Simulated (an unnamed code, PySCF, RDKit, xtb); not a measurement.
# HfH3S3F: ranking a sample of isomers, part 2 of 2

A sample of isomers of HfH3S3F is drawn. Aim: find which of them has the lowest free energy at 298.15 K, then its properties. The sample is small against all isomers, and the most stable one of this formula need not be in it. One structure proposed beforehand is put among the starts (marked given), to see whether the search confirms or beats it.

xtb, the unnamed code and PySCF; isolated molecules.

### 11 c336 at CCSD(T)/def2-SVP

Contents of input.yaml:

```yaml
crystal:
  periodic: [false, false, false]
  atoms:
    - {symbol: F, position_ang: [-1.674598, 0.319067, -1.004963]}
    - {symbol: Hf, position_ang: [0.106735, 0.113044, -0.362853]}
    - {symbol: S, position_ang: [0.398179, -1.116402, 1.763806]}
    - {symbol: S, position_ang: [-0.165534, 0.843147, 2.282738]}
    - {symbol: S, position_ang: [1.414746, -1.288089, -1.863151]}
    - {symbol: H, position_ang: [0.982256, 1.725571, -0.446589]}
    - {symbol: H, position_ang: [-1.504599, 0.661086, 2.439126]}
    - {symbol: H, position_ang: [0.442825, -1.257425, -2.808104]}
basis:
  gaussian: {orbitals: def2-SVP}
correlation: {method: ccsd_t, frozen_orbitals: {Hf: 0, H: 0, F: 1, S: 5}}
```

Launch:

```sh
$ dft run input.yaml --threads 2 --pin off --max-ram 5220MiB --events-out events.jsonl --progress --plain --runs-dir runs
```

Standard output, cut to the lines that bear on the results:

```text
Warning: RAYON_NUM_THREADS=2 ignored (pool sized by the plan → 2); use --threads N
Functional definition: HF
  name "HF"
[...]
1085 factors; integrals over basis functions are off by at most 1.2e-3 eV
[...]
mean field -36489.41134831 eV, -1340.9611336390 hartree, gradient 4.8e-6 eV, S^2 0.000000; 0 other end points of the search recorded, 0 dependent functions left out
16 core orbitals not correlated: weight in the atoms' cores, before any rotation towards them, 1.000 or more for the frozen orbitals, at most 0.000 for the correlated occupied ones
reference -36489.41134831 eV, -1340.9611336390 hartree; 20, 20 occupied and 79, 79 virtual orbitals, 1085 factors
second order -21.88728916 eV of doubles, -0.00000000 eV of singles
cycle   1  -22.31720001 eV  change   -4.3e-1 eV  update   1.5e-1
[...]
cycle  10  -23.11661157 eV  change   -7.1e-6 eV  update   2.4e-5
perturbative correction -0.75810612 eV, -0.0278598862 hartree
Total energy: -36513.28606601 eV, -1341.8385133315 hartree
```

Run time: 21 s. Hardware: 2 threads of Arm Neoverse V2, shared host; peak memory 0.58 GiB.

### 12 Putting it together

Energies in kcal/mol from c350b; G adds the thermal terms to the CCSD(T)/def2-SVP + MP2/def2-TZVPP - MP2/def2-SVP energy. The columns left of the relaxed level are at the tight-binding geometries.

| label | SMILES | spin | GFN2-xTB | r2SCAN-D4/def2-SVP | PBE0-D4/def2-SVP | HF/def2-SVP | MP2/def2-SVP | CCSD(T)/def2-SVP + MP2/def2-TZVPP - MP2/def2-SVP | G | share at equilibrium | T1 |
| --- | --- | --- | --- | --- | --- | --- | --- | --- | --- | --- | --- |
| c350b | [F][Hf]([SH])([SH])[SH] | singlet | 0.0 | 0.0 | 0.0 | 0.0 | 0.0 | 0.0 | 0.0 | 100.0 % | 0.017 |
| c336 | [F][HfH]1([SH])[S][SH]1 ‡ | singlet | -14.0 | 36.4 | 39.4 | 42.3 | 43.0 | 34.9 | 35.7 | < 0.1 % | 0.017 |

‡ marks the bonded skeleton alone, with all bonds drawn single: no Lewis structure was assigned that passes a check against the bond lengths.

Lowest found: c350b, `[F][Hf]([SH])([SH])[SH]`, a singlet. Bond lengths: F1–Hf2 1.904 Å, Hf2–S3 2.428 Å, Hf2–S4 2.428 Å, Hf2–S5 2.428 Å, S3–H6 1.357 Å, S4–H7 1.357 Å, S5–H8 1.357 Å. Angles: F1–Hf2–S3 111.7°, F1–Hf2–S4 111.7°, F1–Hf2–S5 111.7°, S3–Hf2–S4 107.2°, S3–Hf2–S5 107.2°, S4–Hf2–S5 107.2°, Hf2–S3–H6 92.0°, Hf2–S4–H7 91.9°, Hf2–S5–H8 92.0°.

```xyz
8

F    -1.6115   -2.4852    0.0301
Hf   -0.3791   -1.0379    0.1456
S     0.0927   -0.4445    2.4526
S     1.7423   -1.5807   -0.9038
S    -1.2316    0.9553   -0.9485
H    -1.2046   -0.6160    2.8106
H     1.7157   -2.8443   -0.4104
H    -1.7481    0.2292   -1.9716
```

### 13 Density, orbitals and dipole (PBE0/def2-TZVPD)

Contents of input.yaml:

```yaml
crystal:
  periodic: [false, false, false]
  atoms:
    - symbol: F
      position_ang: [-1.611515, -2.485191, 0.030061]
    - symbol: Hf
      position_ang: [-0.379142, -1.037923, 0.145641]
    - symbol: S
      position_ang: [0.092715, -0.444484, 2.452553]
    - symbol: S
      position_ang: [1.742309, -1.580745, -0.903805]
    - symbol: S
      position_ang: [-1.231643, 0.955260, -0.948489]
    - symbol: H
      position_ang: [-1.204581, -0.615992, 2.810634]
    - symbol: H
      position_ang: [1.715732, -2.844252, -0.410386]
    - symbol: H
      position_ang: [-1.748079, 0.229223, -1.971607]
basis:
  gaussian: {orbitals: def2-TZVPD}
hamiltonian: {xc: pbe0}
output: {forces: true, orbitals: {seedname: orbitals}}
```

Launch:

```sh
$ dft run input.yaml --threads 2 --pin off --max-ram 5220MiB --events-out events.jsonl --progress --plain --runs-dir runs
```

Standard output, cut to the lines that bear on the results:

```text
Warning: RAYON_NUM_THREADS=2 ignored (pool sized by the plan → 2); use --threads N
Functional definition: PBE0
  name "PBE0"
[...]
1734 factors; their error is unknown
[...]
mean field -36573.29469795 eV, -1344.0437898803 hartree, gradient 2.0e-5 eV, S^2 0.000000; 0 other end points of the search recorded, 0 dependent functions left out
[...]
reference -36573.29476411 eV, -1344.0437923115 hartree; 36, 36 occupied and 212, 212 virtual orbitals, 1734 factors
Total energy: -36573.29476411 eV, -1344.0437923115 hartree
Atom 0 at    -1.611515    -2.485191     0.030061 Å, force     0.140945     0.165553     0.013138 eV/Å
Atom 1 at    -0.379142    -1.037923     0.145641 Å, force    -0.143931    -0.169055    -0.013448 eV/Å
Atom 2 at     0.092715    -0.444484     2.452553 Å, force    -0.176419    -0.026891     0.077924 eV/Å
Atom 3 at     1.742309    -1.580745    -0.903805 Å, force     0.014811    -0.187562     0.050286 eV/Å
Atom 4 at    -1.231643     0.955260    -0.948489 Å, force    -0.090773    -0.081408    -0.151659 eV/Å
Atom 5 at    -1.204581    -0.615992     2.810634 Å, force     0.181015     0.024000    -0.064561 eV/Å
Atom 6 at     1.715732    -2.844252    -0.410386 Å, force    -0.006590     0.183376    -0.061706 eV/Å
Atom 7 at    -1.748079     0.229223    -1.971607 Å, force     0.080942     0.091987     0.150026 eV/Å
Dipole moment:    -0.159133    -0.186736    -0.014870 e Å
```

It took 17 s on 2 threads of Arm Neoverse V2, shared host; peak memory 0.92 GiB.

### 14 Electronic excitations (TD-PBE0/def2-SVPD)

An in-house driver calls PySCF's response routines at TD-PBE0/def2-SVPD; it has no typed input.

Standard output:

```text
coarse grid: 40504 points
cycle   1  E = -1343.1252723398  dE = -1.233e+01  |g| = 1.140e+00  |ddm| = 8.159e+00
cycle   2  E = -1342.8095955225  dE =  3.157e-01  |g| = 1.466e+00  |ddm| = 3.182e+00
cycle   3  E = -1343.5118914621  dE = -7.023e-01  |g| = 1.340e-01  |ddm| = 1.865e+00
cycle   4  E = -1343.5134926347  dE = -1.601e-03  |g| = 1.217e-01  |ddm| = 2.986e-01
cycle   5  E = -1343.5159575207  dE = -2.465e-03  |g| = 4.559e-02  |ddm| = 1.195e-01
cycle   6  E = -1343.5164262950  dE = -4.688e-04  |g| = 6.009e-03  |ddm| = 4.890e-02
cycle   7  E = -1343.5164375016  dE = -1.121e-05  |g| = 1.970e-03  |ddm| = 1.094e-02
cycle   8  E = -1343.5164385672  dE = -1.066e-06  |g| = 4.313e-04  |ddm| = 2.512e-03
final grid: 78336 points
cycle   9  E = -1343.5164306683  dE = -8.892e-08  |g| = 6.460e-04  |ddm| = 2.535e-03
cycle  10  E = -1343.5164303115  dE =  3.568e-07  |g| = 1.245e-03  |ddm| = 2.386e-03
cycle  11  E = -1343.5164308017  dE = -4.902e-07  |g| = 9.572e-05  |ddm| = 1.584e-03
cycle  12  E = -1343.5164308035  dE = -1.830e-09  |g| = 2.435e-05  |ddm| = 1.009e-04
cycle  13  E = -1343.5164308036  dE = -1.014e-10  |g| = 8.414e-06  |ddm| = 2.621e-05
converged SCF energy = -1343.5164308036

Static polarisability (au): isotropic 107.761, principal 86.758 118.255 118.269

Singlet excitations
state   eV       nm        f      main configurations
  1   4.6683    265.6   0.01899   H->L 0.81
  2   4.6687    265.6   0.01900   H->L+1 0.81
  3   4.9177    252.1   0.00093   H-1->L+1 0.47, H-2->L 0.47
  4   5.1679    239.9   0.00190   H-1->L 0.44, H-2->L+1 0.43
  5   5.1845    239.1   0.06196   H-2->L+1 0.34, H-1->L 0.32
  6   5.1849    239.1   0.06201   H-1->L+1 0.33, H-2->L 0.33
  7   5.4820    226.2   0.00180   H->L+2 0.41, H-4->L 0.24, H-3->L+1 0.24
  8   5.5019    225.3   0.00087   H->L+2 0.45, H-3->L+1 0.20, H-4->L 0.20

Triplet excitations (Tamm-Dancoff, eV): 4.2923 4.2931 4.4796
```

The roots found:

| excited state | energy (eV) | strength |
| --- | --- | --- |
| 1 | 4.668 | 0.0190 |
| 2 | 4.669 | 0.0190 |
| 3 | 4.918 | 0.0009 |
| 4 | 5.168 | 0.0019 |
| 5 | 5.184 | 0.0620 |
| 6 | 5.185 | 0.0620 |
| 7 | 5.482 | 0.0018 |
| 8 | 5.502 | 0.0009 |

### 15 The cation at the same geometry (PBE0/def2-TZVPD)

Contents of input.yaml:

```yaml
basis:
  gaussian:
    orbitals: def2-TZVPD
crystal:
  periodic: [false, false, false]
  atoms:
    - {symbol: F, position_ang: [-1.611515, -2.485191, 0.030061]}
    - {symbol: Hf, position_ang: [-0.379142, -1.037923, 0.145641]}
    - {symbol: S, position_ang: [0.092715, -0.444484, 2.452553]}
    - {symbol: S, position_ang: [1.742309, -1.580745, -0.903805]}
    - {symbol: S, position_ang: [-1.231643, 0.955260, -0.948489]}
    - {symbol: H, position_ang: [-1.204581, -0.615992, 2.810634]}
    - {symbol: H, position_ang: [1.715732, -2.844252, -0.410386]}
    - {symbol: H, position_ang: [-1.748079, 0.229223, -1.971607]}
total_charge: 1
magnetization:
  spin_polarized: true
  initial_magnetization: 1
hamiltonian:
  xc: pbe0
```

Launch:

```sh
$ dft run input.yaml --threads 2 --pin off --max-ram 5220MiB --events-out events.jsonl --progress --plain --runs-dir runs
```

Standard output:

```text
Warning: RAYON_NUM_THREADS=2 ignored (pool sized by the plan → 2); use --threads N
Functional definition: PBE0
  name "PBE0"
  parameter a = 0.25
  parameter kappa = 0.804
  parameter beta = 0.06672455060314922
  exchange = (1 - a)*pbe_x(kappa = kappa, mu = beta*pi^2/3) + a*exact_x
  correlation = pbe_c(beta = beta)
1734 factors; their error is unknown
mean field evaluation 1: about -36556.6835 eV, gradient 4.7e1 eV
mean field evaluation 2: about -36485.8143 eV, gradient 1.4e2 eV
mean field evaluation 4: about -36563.3948 eV, gradient 7.3e0 eV
mean field evaluation 8: about -36563.6223 eV, gradient 2.9e-1 eV
mean field evaluation 16: about -36563.7183 eV, gradient 1.8e-3 eV
mean field evaluation 32: about -36563.5836 eV, gradient 2.1e0 eV
mean field -36563.71825009 eV, -1343.6918619123 hartree, gradient 1.4e-5 eV, S^2 0.772590; 4 other end points of the search recorded, 0 dependent functions left out
reference -36563.71830341 eV, -1343.6918638718 hartree; 36, 35 occupied and 212, 213 virtual orbitals, 1734 factors
Total energy: -36563.71830341 eV, -1343.6918638718 hartree
```

It took 38 s on 2 threads of Arm Neoverse V2, shared host; peak memory 1.1 GiB.

Difference from the parent: 9.58 eV.

### 16 The anion at the same geometry (PBE0/def2-TZVPD)

input.yaml, as its differences from that of step 15:

```diff
@@ -1,4 +1 @@
-basis:
-  gaussian:
-    orbitals: def2-TZVPD
 crystal:
@@ -14,3 +11,6 @@
     - {symbol: H, position_ang: [-1.748079, 0.229223, -1.971607]}
-total_charge: 1
+basis:
+  gaussian:
+    orbitals: def2-TZVPD
+total_charge: -1
 magnetization:
@@ -20 +20,3 @@
   xc: pbe0
+scf:
+  lower_state_search: off
```

Launch:

```sh
$ dft run input.yaml --threads 2 --pin off --max-ram 5220MiB --events-out events.jsonl --progress --plain --runs-dir runs
```

Standard output, cut to the lines that bear on the results:

```text
Warning: RAYON_NUM_THREADS=2 ignored (pool sized by the plan → 2); use --threads N
Functional definition: PBE0
  name "PBE0"
[...]
1734 factors; their error is unknown
[...]
mean field -36573.58982762 eV, -1344.0546356956 hartree, gradient 1.8e-6 eV, S^2 0.753589; 0 other end points of the search recorded, 0 dependent functions left out
reference -36573.58988754 eV, -1344.0546378973 hartree; 37, 36 occupied and 211, 212 virtual orbitals, 1734 factors
Total energy: -36573.58988754 eV, -1344.0546378973 hartree
Checks for a lower state left out: stability, starts, cluster_reference, orbital_swaps, neighbouring_geometries, increment
```

Run time: 92 s. Hardware: 2 threads of Arm Neoverse V2, shared host; peak memory 1.5 GiB.

Parent less the species with the added electron: 0.30 eV.

### 17 The triplet at the same geometry (PBE0/def2-TZVPD)

input.yaml, as its differences from that of step 16:

```diff
@@ -14,9 +14,6 @@
     orbitals: def2-TZVPD
-total_charge: -1
+hamiltonian:
+  xc: pbe0
 magnetization:
   spin_polarized: true
-  initial_magnetization: 1
-hamiltonian:
-  xc: pbe0
-scf:
-  lower_state_search: off
+  initial_magnetization: 2
```

Launch:

```sh
$ dft run input.yaml --threads 2 --pin off --max-ram 5220MiB --events-out events.jsonl --progress --plain --runs-dir runs
```

Standard output, cut to the lines that bear on the results:

```text
Warning: RAYON_NUM_THREADS=2 ignored (pool sized by the plan → 2); use --threads N
Functional definition: PBE0
  name "PBE0"
[...]
1734 factors; their error is unknown
[...]
mean field -36568.92453121 eV, -1343.8831892148 hartree, gradient 5.8e-6 eV, S^2 2.009079; 14 other end points of the search recorded, 0 dependent functions left out
reference -36568.92460070 eV, -1343.8831917685 hartree; 37, 35 occupied and 211, 213 virtual orbitals, 1734 factors
Total energy: -36568.92460070 eV, -1343.8831917685 hartree
```

Wall time 4.7 min (2 threads of Arm Neoverse V2, shared host); peak memory 1.6 GiB.

It lies 4.37 eV above the singlet.

### 18 Summary of results

This closing draws on all 2 parts.

```
                                           quantity                                                                   value
                             lowest structure found                                        [F][Hf]([SH])([SH])[SH], singlet
                                      next finalist           [F][HfH]1([SH])[S][SH]1 ‡, singlet, 35.7 kcal/mol higher in G
          share at equilibrium, among the finalists                                                                 100.0 %
                                             funnel  10 starts, 6 minima at GFN2-xTB, 5 screening runs, 3 relaxed, 2 ranked
                    dipole moment (PBE0/def2-TZVPD)                                                                  1.18 D
                      HOMO energy (PBE0/def2-TZVPD)                                                                -7.88 eV
                      LUMO energy (PBE0/def2-TZVPD)                                                                -1.87 eV
                    HOMO–LUMO gap (PBE0/def2-TZVPD)                                                                 6.01 eV
              lowest excitation (TD-PBE0/def2-SVPD)                                                     4.67 eV (f = 0.019)
lowest triplet excitation, same level, Tamm-Dancoff                                                                 4.29 eV
                         vertical ionisation energy                                                                 9.58 eV
                         vertical electron affinity                                                                 0.30 eV
                      vertical triplet less singlet                                                                +4.37 eV
```

The search ends on `[F][Hf]([SH])([SH])[SH]`. Among the finalists first place is clear (35.7 kcal/mol); structures outside the list aren't covered. r2SCAN-D4/def2-SVP, PBE0-D4/def2-SVP, HF/def2-SVP and MP2/def2-SVP already put its bonding pattern lowest among the structures in one piece; GFN2-xTB favours the singlet [F][HfH]1([SH])[S][SH]1 ‡. Spin-orbit coupling, which matters for elements this heavy, is left out. One minimum inside the window was never screened. The structure proposed beforehand is the winner. The search is not exhaustive (a finite list of starts, one conformer a finalist), so a lower isomer can't be ruled out. Only 1 drawn pattern was tried, so whole families of isomers are missing, and the result ranks this sample alone.

‡ marks the bonded skeleton alone, with all bonds drawn single: no Lewis structure was assigned that passes a check against the bond lengths.
